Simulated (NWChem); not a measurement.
C2H2BrF; SMILES C(/F)=C/Br

```xyz
6

F     -0.7946     2.0564     0.0000
C      0.4910     1.7576     0.0000
C      0.9598     0.5128     0.0000
Br    -0.1412    -0.9946     0.0000
H      1.1486     2.6324     0.0000
H      2.0333     0.3231     0.0000
```
Atoms are numbered in this order, from 1.

Program: NWChem. The geometry was optimised at PBE0/def2-SVP. Level: PBE0/def2-SVP with SMD (1 M gas to 1 M solution), gas-phase geometry.

For solvent n-hexane:

```yaml
solvation free energy (kcal/mol): -2.9
cavity-dispersion-structure term (kcal/mol): -1.5
dipole in solution (D): 2.24
```

### Question
How do the values read with solvent water instead?

### Answer
| Quantity | Result |
|---|---|
| solvation free energy (kcal/mol) | -0.7 |
| cavity-dispersion-structure term (kcal/mol) | 2.6 |
| dipole in solution (D) | 2.60 |
